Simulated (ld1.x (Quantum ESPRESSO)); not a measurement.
**An ultrasoft potential for boron, from input to tests**

Task: generate the file, and judge it by its errors in other configurations, its logarithmic derivatives, its ghosts and its cutoff.

The numbers are computed with ld1.x (Quantum ESPRESSO) 7.5 (PBE, scalar-relativistic, spin-unpolarised reference atom).

## Step 1: Settings

Typed settings, in words:

```
element                 : boron (B, Z = 5)
type                    : ultrasoft
frozen core             : [He]
valence charge          : 3
reference configuration : 2s2 2p0.75 (charge +0.25)
partial waves           : 2s (bound): rcut 1.35, rcutus 1.65 bohr; 2s channel at 0.6 Ry: rcut 1.35, rcutus 1.65 bohr; 2p (bound): rcut 3.60, rcutus 4.10 bohr; 2p channel at 0.9 Ry: rcut 3.60, rcutus 4.10 bohr
local potential         : all-electron potential smoothed inside 3.10 bohr (lloc = -2)
core correction         : Bessel-smoothed model core inside 1.70 bohr
augmentation charge     : built from norm-conserving waves at rcut, not smoothed further
```

The nodes and maxima of the atom's own shells, from an earlier all-electron run, set the scale for the radii.

All-electron outer shells of the reference configuration (PBE, scalar-relativistic, ld1.x):

| shell | level (eV) | outermost node (bohr) | outermost maximum (bohr) |
| --- | --- | --- | --- |
| 1s | -183.33 | – | 0.21 |
| 2s | -11.69 | 0.46 | 1.50 |
| 2p | -5.74 | – | 1.53 |

## Step 2: Generation

Input file B.in:

```
 &input
   title='B', zed=5., rel=1, dft='PBE', iswitch=3,
   config='[He] 2s2 2p0.75',
   nld=2, rlderiv=4.45, eminld=-3.0, emaxld=5.0, deld=0.02
 /
 &inputp
   pseudotype=3, tm=.true., lloc=-2, rcloc=3.10,
   nlcc=.true., new_core_ps=.true., rcore=1.70,
   file_pseudopw='B.UPF', file_wfcaegen='ae.wfc', file_wfcncgen='nc.wfc', file_beta='beta', file_chi='chi', file_wfcusgen='us.wfc'
 /
4
2S  1  0   2.00   0.00  1.35  1.65  0.0
2S  1  0   0.00   0.60  1.35  1.65  0.0
2P  2  1   0.75   0.00  3.60  4.10  0.0
2P  2  1   0.00   0.90  3.60  4.10  0.0
 &test
   configts(1)='2s2 2p0.75'
 /
```

Command:

```
$ ld1.x < B.in > B.out
```

The output, B.out (without the banner and most projector matrices):

```text
     Program LD1 v.7.5
     --------------------------- All-electron run ----------------------------

     B
     scalar relativistic calculation

     atomic number is  5.00
     dft =PBE   lsd =0 sic =0 latt =0  beta=0.20 tr2=1.0E-14
     Exchange-correlation= PBE
                           (   1   4   3   4   0   0   0)
     mesh =1059 r(mesh) = 101.04461 a.u. xmin = -7.00 dx = 0.01250
     1 Ry =  13.60569312 eV, c = 137.03599908

     n l     nl                  e(Ry)          e(Ha)          e(eV)
     1 0     1S 1( 2.00)       -13.4748        -6.7374      -183.3333
     2 0     2S 1( 2.00)        -0.8591        -0.4296       -11.6891
     2 1     2P 1( 0.75)        -0.4218        -0.2109        -5.7387

     final scf error:  4.6E-15 reached in  25 iterations

     Etot =     -49.121175 Ry,     -24.560587 Ha,    -668.327629 eV

     Ekin =      48.960653 Ry,      24.480327 Ha,     666.143626 eV
     Encl =    -112.816474 Ry,     -56.408237 Ha,   -1534.946323 eV
     Eh   =      22.222585 Ry,      11.111292 Ha,     302.353667 eV
     Exc  =      -7.487939 Ry,      -3.743969 Ha,    -101.878599 eV

     normalization and overlap integrals

     s(1S/1S) =  1.000000  <r> =   0.3294  <r2> =    0.1474  r(max) =   0.2103
     s(2S/2S) =  1.000000  <r> =   1.9082  <r2> =    4.3713  r(max) =   1.4964
     s(2P/2P) =  1.000000  <r> =   2.1515  <r2> =    5.9122  r(max) =   1.5343

     ------------------------ End of All-electron run ------------------------

     --------------------- Generating US pseudopotential ---------------------

      Generating local potential from pseudized AE potential:
      Matching radius rcloc =   3.1000
      Enforcing V''(0)=0 (lloc=-2)

      Local pseudo, rcloc= 3.129 Estimated cut-off energy=     3.27 Ry

      Computing core charge for nlcc:

       r > 1.72 : true rho core
      Core charge pseudized with two Bessel functions
      Integrated core pseudo-charge :   0.02

      Wfc   2S  rcut= 1.337  Using Troullier-Martins method
      Wfc-us  2S rcutus= 1.633  Estimated cut-off energy=    16.97 Ry

      Wfc   2S  rcut= 1.337  Using Troullier-Martins method
      Wfc-us  2S rcutus= 1.633  Estimated cut-off energy=    20.53 Ry

      Wfc   2P  rcut= 3.635  Using Troullier-Martins method
      Wfc-us  2P rcutus= 4.119  Estimated cut-off energy=     4.90 Ry

      Wfc   2P  rcut= 3.635  Using Troullier-Martins method
      Wfc-us  2P rcutus= 4.119  Estimated cut-off energy=     5.23 Ry

     ------------------- End of pseudopotential generation -------------------

     [... the all-electron block is printed once more ...]


     Computing logarithmic derivative in   4.46751
     Computing logarithmic derivative in   4.46751
     Computing the partial wave expansion
     R is outside the sphere for l=    0 j= 0.00
     R is outside the sphere for l=    0 j= 0.00
     R is outside the sphere for l=    1 j= 0.00
     R is outside the sphere for l=    1 j= 0.00

     ---------------------- Testing the pseudopotential ----------------------

     B
     scalar relativistic calculation

     atomic number is  5.00   valence charge is  3.00
     dft =PBE   lsd =0 sic =0 latt =0  beta=0.20 tr2=1.0E-14
     mesh =1059 r(mesh) = 101.04461 xmin = -7.00 dx = 0.01250

     n l     nl             e AE (Ry)        e PS (Ry)    De AE-PS (Ry)
     1 0     2S   1( 2.00)       -0.85913       -0.88828        0.02915  !
     2 1     2P   1( 0.75)       -0.42179       -0.44803        0.02624  !

     eps = 1.7E-15  iter = 14

     Etot =     -49.121175 Ry,     -24.560587 Ha,    -668.327629 eV
     Etotps =    -5.160646 Ry,      -2.580323 Ha,     -70.214161 eV

     Ekin =       1.541983 Ry,       0.770992 Ha,      20.979751 eV
     Encl =      -7.641182 Ry,      -3.820591 Ha,    -103.963571 eV
     Ehrt =       3.467725 Ry,       1.733862 Ha,      47.180800 eV
     Ecxc =      -1.501097 Ry,      -0.750549 Ha,     -20.423468 eV
     (Ecc =      -0.004327 Ry,      -0.002163 Ha,      -0.058872 eV)
     Epseu=      -1.028075 Ry,      -0.514038 Ha,     -13.987673 eV

     ---------------------- End of pseudopotential test ----------------------
```

It took 1 s on 1 thread, shared host. This counts the later configuration tests of the new file too.

Partial waves on a coarse radial grid (AE all-electron, PS pseudo):

| r (bohr) | 2s AE | 2s PS | 2p AE | 2p PS |
| --- | --- | --- | --- | --- |
| 0.205 | -0.3040 | 0.1739 | 0.0955 | 0.0081 |
| 0.410 | -0.0740 | 0.3364 | 0.2536 | 0.0316 |
| 0.615 | 0.2204 | 0.4780 | 0.3961 | 0.0688 |
| 0.820 | 0.4574 | 0.5918 | 0.5046 | 0.1168 |
| 1.025 | 0.6189 | 0.6747 | 0.5817 | 0.1720 |
| 1.230 | 0.7102 | 0.7260 | 0.6284 | 0.2302 |
| 1.435 | 0.7453 | 0.7472 | 0.6488 | 0.2872 |
| 1.640 | 0.7398 | 0.7398 | 0.6485 | 0.3392 |
| 1.845 | 0.7073 | 0.7073 | 0.6330 | 0.3829 |
| 2.050 | 0.6582 | 0.6582 | 0.6069 | 0.4159 |
| 2.255 | 0.6006 | 0.6006 | 0.5739 | 0.4366 |
| 2.460 | 0.5398 | 0.5398 | 0.5370 | 0.4449 |
| 2.665 | 0.4795 | 0.4795 | 0.4982 | 0.4414 |
| 2.870 | 0.4222 | 0.4222 | 0.4593 | 0.4276 |
| 3.075 | 0.3690 | 0.3690 | 0.4211 | 0.4058 |
| 3.280 | 0.3207 | 0.3207 | 0.3846 | 0.3785 |
| 3.485 | 0.2774 | 0.2774 | 0.3500 | 0.3483 |
| 3.690 | 0.2390 | 0.2390 | 0.3176 | 0.3173 |
| 3.895 | 0.2053 | 0.2053 | 0.2875 | 0.2875 |
| 4.100 | 0.1758 | 0.1758 | 0.2596 | 0.2596 |
| 4.305 | 0.1501 | 0.1501 | 0.2340 | 0.2340 |
| 4.510 | 0.1279 | 0.1279 | 0.2104 | 0.2104 |
| 4.715 | 0.1087 | 0.1087 | 0.1889 | 0.1889 |
| 4.920 | 0.0923 | 0.0923 | 0.1693 | 0.1693 |
| 5.125 | 0.0782 | 0.0782 | 0.1515 | 0.1515 |
| 5.330 | 0.0661 | 0.0661 | 0.1354 | 0.1354 |

## Step 3: Testing the new file in other configurations

Input file B.test.in:

```
 &input
   title='B', zed=5., rel=1, dft='PBE', iswitch=2,
   config='[He] 2s2 2p0.75'
 /
 &test
   file_pseudo='B.UPF', nconf=8,
   configts(1)='2s2 2p0.75',
   configts(2)='2s2 2p1',
   configts(3)='2s2 2p0',
   configts(4)='2s1 2p0',
   configts(5)='2s2 2p0.5',
   configts(6)='2s2 2p1.3',
   configts(7)='2s0 2p3',
   configts(8)='2s1 2p1'
 /
```

Command:

```
$ ld1.x < B.test.in > B.test.out
```

B.test.out, the pseudopotential blocks, each with the warnings that came before it:

```text
     ---------------------- Testing the pseudopotential ----------------------

     B
     scalar relativistic calculation

     atomic number is  5.00   valence charge is  3.00
     dft =PBE   lsd =0 sic =0 latt =0  beta=0.20 tr2=1.0E-14
     mesh =1059 r(mesh) = 101.04461 xmin = -7.00 dx = 0.01250

     n l     nl             e AE (Ry)        e PS (Ry)    De AE-PS (Ry)
     1 0     2S   1( 2.00)       -0.85913       -0.88828        0.02915  !
     2 1     2P   1( 0.75)       -0.42179       -0.44803        0.02624  !

     eps = 1.7E-15  iter = 14

     Etot =     -49.121175 Ry,     -24.560587 Ha,    -668.327629 eV
     Etotps =    -5.160646 Ry,      -2.580323 Ha,     -70.214161 eV

     Ekin =       1.541983 Ry,       0.770992 Ha,      20.979751 eV
     Encl =      -7.641182 Ry,      -3.820591 Ha,    -103.963571 eV
     Ehrt =       3.467725 Ry,       1.733862 Ha,      47.180800 eV
     Ecxc =      -1.501097 Ry,      -0.750549 Ha,     -20.423468 eV
     (Ecc =      -0.004327 Ry,      -0.002163 Ha,      -0.058872 eV)
     Epseu=      -1.028075 Ry,      -0.514038 Ha,     -13.987673 eV

     ---------------------- End of pseudopotential test ----------------------

     ---------------------- Testing the pseudopotential ----------------------

     B
     [...]
     n l     nl             e AE (Ry)        e PS (Ry)    De AE-PS (Ry)
     1 0     2S   1( 2.00)       -0.69405       -0.71787        0.02381  !
     2 1     2P   1( 1.00)       -0.26511       -0.28813        0.02302  !

     eps = 9.9E-15  iter = 20

     Etot =     -49.206684 Ry,     -24.603342 Ha,    -669.491038 eV
     Etotps =    -5.252413 Ry,      -2.626206 Ha,     -71.462714 eV
     dEtot_ae =      -0.085509 Ry
     dEtot_ps =      -0.091767 Ry,   Delta E=       0.006258 Ry

     [...]
     ---------------------- End of pseudopotential test ----------------------

     ---------------------- Testing the pseudopotential ----------------------

     B
     [...]
     n l     nl             e AE (Ry)        e PS (Ry)    De AE-PS (Ry)
     1 0     2S   1( 2.00)       -1.43403       -1.45118        0.01715  !
     2 1     2P   1( 0.00)       -0.98227       -0.97671       -0.00556  !

     eps = 7.1E-15  iter = 15

     Etot =     -48.602552 Ry,     -24.301276 Ha,    -661.271411 eV
     Etotps =    -4.629611 Ry,      -2.314806 Ha,     -62.989070 eV
     dEtot_ae =       0.518622 Ry
     dEtot_ps =       0.531034 Ry,   Delta E=      -0.012412 Ry

     [...]
     ---------------------- End of pseudopotential test ----------------------

     Warning: n=2, l=1 expected 0 nodes, found 1
     ---------------------- Testing the pseudopotential ----------------------

     B
     [...]
     n l     nl             e AE (Ry)        e PS (Ry)    De AE-PS (Ry)
     1 0     2S   1( 1.00)       -2.31339       -2.32511        0.01172  !
     2 1     2P   1( 0.00)       -1.87356       -1.78520       -0.08836  !

     eps = 5.3E-15  iter = 12

     Etot =     -46.734041 Ry,     -23.367020 Ha,    -635.849013 eV
     Etotps =    -2.746007 Ry,      -1.373003 Ha,     -37.361328 eV
     dEtot_ae =       2.387134 Ry
     dEtot_ps =       2.414639 Ry,   Delta E=      -0.027505 Ry

     [...]
     ---------------------- End of pseudopotential test ----------------------

     ---------------------- Testing the pseudopotential ----------------------

     B
     [...]
     n l     nl             e AE (Ry)        e PS (Ry)    De AE-PS (Ry)
     1 0     2S   1( 2.00)       -1.03851       -1.06912        0.03061  !
     2 1     2P   1( 0.50)       -0.59442       -0.61810        0.02368  !

     eps = 2.0E-15  iter = 14

     Etot =     -48.994466 Ry,     -24.497233 Ha,    -666.603665 eV
     Etotps =    -5.027552 Ry,      -2.513776 Ha,     -68.403327 eV
     dEtot_ae =       0.126709 Ry
     dEtot_ps =       0.133094 Ry,   Delta E=      -0.006385 Ry

     [...]
     ---------------------- End of pseudopotential test ----------------------

     ---------------------- Testing the pseudopotential ----------------------

     B
     [...]
     n l     nl             e AE (Ry)        e PS (Ry)    De AE-PS (Ry)
     1 0     2S   1( 2.00)       -0.51890       -0.53410        0.01520  !
     2 1     2P   1( 1.30)       -0.10161       -0.11691        0.01530  !

     eps = 2.0E-15  iter = 14

     Etot =     -49.260950 Ry,     -24.630475 Ha,    -670.229365 eV
     Etotps =    -5.312472 Ry,      -2.656236 Ha,     -72.279864 eV
     dEtot_ae =      -0.139775 Ry
     dEtot_ps =      -0.151826 Ry,   Delta E=       0.012051 Ry

     [...]
     ---------------------- End of pseudopotential test ----------------------

     ---------------------- Testing the pseudopotential ----------------------

     B
     [...]
     n l     nl             e AE (Ry)        e PS (Ry)    De AE-PS (Ry)
     1 0     2S   1( 0.00)       -0.75829       -0.80825        0.04996  !
     2 1     2P   1( 3.00)       -0.32646       -0.36711        0.04065  !

     eps = 5.9E-15  iter = 10

     Etot =     -48.345216 Ry,     -24.172608 Ha,    -657.770177 eV
     Etotps =    -4.381466 Ry,      -2.190733 Ha,     -59.612876 eV
     dEtot_ae =       0.775958 Ry
     dEtot_ps =       0.779180 Ry,   Delta E=      -0.003222 Ry

     [...]
     ---------------------- End of pseudopotential test ----------------------

     ---------------------- Testing the pseudopotential ----------------------

     B
     [...]
     n l     nl             e AE (Ry)        e PS (Ry)    De AE-PS (Ry)
     1 0     2S   1( 1.00)       -1.43999       -1.50668        0.06669  !
     2 1     2P   1( 1.00)       -0.98910       -1.02718        0.03808  !

     eps = 3.3E-15  iter = 19

     Etot =     -48.151191 Ry,     -24.075596 Ha,    -655.130332 eV
     Etotps =    -4.152512 Ry,      -2.076256 Ha,     -56.497803 eV
     dEtot_ae =       0.969983 Ry
     dEtot_ps =       1.008134 Ry,   Delta E=      -0.038150 Ry

     [...]
     ---------------------- End of pseudopotential test ----------------------
```

The tests as a table, with energies relative to 2s2 2p0.75. A star marks tests that logged a warning.

```csv
valence configuration,charge,ΔE all-electron (eV),error AE − PS (meV)
2s2 2p1,0,-1.163,+85
2s2 2p0,+1,7.056,-169
2s1 2p0 *,+2,32.479,-374
2s2 2p0.5,+0.5,1.724,-87
2s2 2p1.3,-0.3,-1.902,+164
2s0 2p3,0,10.557,-44
2s1 2p1,+1,13.197,-519
```

## Step 4: Logarithmic derivatives

Taken from the files of the generation run. The phase is arctan(r·u′/u) with u = r·R, unwrapped, with energies in Ry. A pole is an energy at which the radial function vanishes at the test radius. The pseudo phase is shifted by a multiple of π to meet the all-electron one at the reference energy. Levels narrower than the energy grid can be missing from the poles. The last column is the largest difference on the grid between −1 and +1 Ry.

| channel | radius (bohr) | reference (Ry) | poles AE | poles PS | window around the reference with phases within 0.05 rad (Ry) | largest difference near zero (rad) |
| --- | --- | --- | --- | --- | --- | --- |
| s | 4.47 | -0.86 | -0.83, 1.05, 3.90 | -0.86, 1.03, 3.71 | not even at the reference energy | 0.133 |
| p | 4.47 | -0.42 | -0.36, 1.21, 3.79 | -0.38, 2.33 | not even at the reference energy | 1.399 |

Phases (rad) along the scan:

| E (Ry) | p AE | p PS | s AE | s PS |
| --- | --- | --- | --- | --- |
| -3.00 | 1.437 | 1.441 | 1.434 | 1.434 |
| -2.52 | 1.424 | 1.429 | 1.420 | 1.420 |
| -2.04 | 1.406 | 1.412 | 1.400 | 1.399 |
| -1.56 | 1.379 | 1.387 | 1.367 | 1.366 |
| -1.08 | 1.328 | 1.341 | 1.276 | 1.265 |
| -0.60 | 1.117 | 1.122 | -1.828 | -1.839 |
| -0.12 | -1.881 | -1.822 | -2.171 | -2.201 |
| 0.36 | -3.208 | -2.192 | -4.194 | -4.237 |
| 0.84 | -4.558 | -3.965 | -4.646 | -4.654 |
| 1.32 | -4.742 | -4.515 | -4.779 | -4.786 |
| 1.80 | -4.889 | -4.644 | -4.931 | -4.951 |
| 2.28 | -5.635 | -4.707 | -5.897 | -6.300 |
| 2.76 | -7.600 | -4.756 | -7.600 | -7.647 |
| 3.24 | -7.777 | -4.818 | -7.768 | -7.790 |
| 3.72 | -7.846 | -5.036 | -7.835 | -7.856 |
| 4.20 | -7.900 | -7.601 | -7.883 | -7.913 |
| 4.68 | -7.971 | -7.801 | -7.935 | -8.006 |

## Step 5: Cutoff and ghost test in a Bessel basis

A separate test, outside the generator: the pseudo-atom's Hamiltonian at the reference potential is diagonalised in spherical Bessel functions j_l(qr) that vanish at 20 bohr, with q² up to the cutoff.

Even at 400 Ry an occupied level stays 409 mRy from its reference, so no cutoffs are read; the levels have long settled, so the basis size isn't the cause: the level found isn't the valence state, or the test fails for this file. The basis also finds a p level at -3.85 Ry, below the valence levels, which may be a ghost. The ghost test is not conclusive.

## Step 6: Summary of results

```
                                                quantity                  value
                                                 cutoffs         not determined
                                            bound ghosts         not determined
                       largest miss of a reference level           397 meV (2s)
                            largest test error (AE − PS)  -519 meV, for 2s1 2p1
largest phase difference near zero energy, channels read              1.399 rad
         lowest eigenvalue of the overlap (Bessel basis)              0.293 (p)
```

Already in the reference configuration the 2s level is off by 397 meV. The worst unpolarised test, 2s1 2p1, is off by 519 meV on 13.2 eV; by total energies transferability rates as poor. Even at 400 Ry an occupied level stays 409 mRy from its reference, so no cutoffs are read; the levels have long settled, so the basis size isn't the cause: the level found isn't the valence state, or the test fails for this file. The basis also finds a p level at -3.85 Ry, below the valence levels, which may be a ghost. Ghosts could not be judged. Of the channels read, p scatters worst near zero energy, by up to 1.40 rad. These are tests on the free atom; a crystal test is still owed.
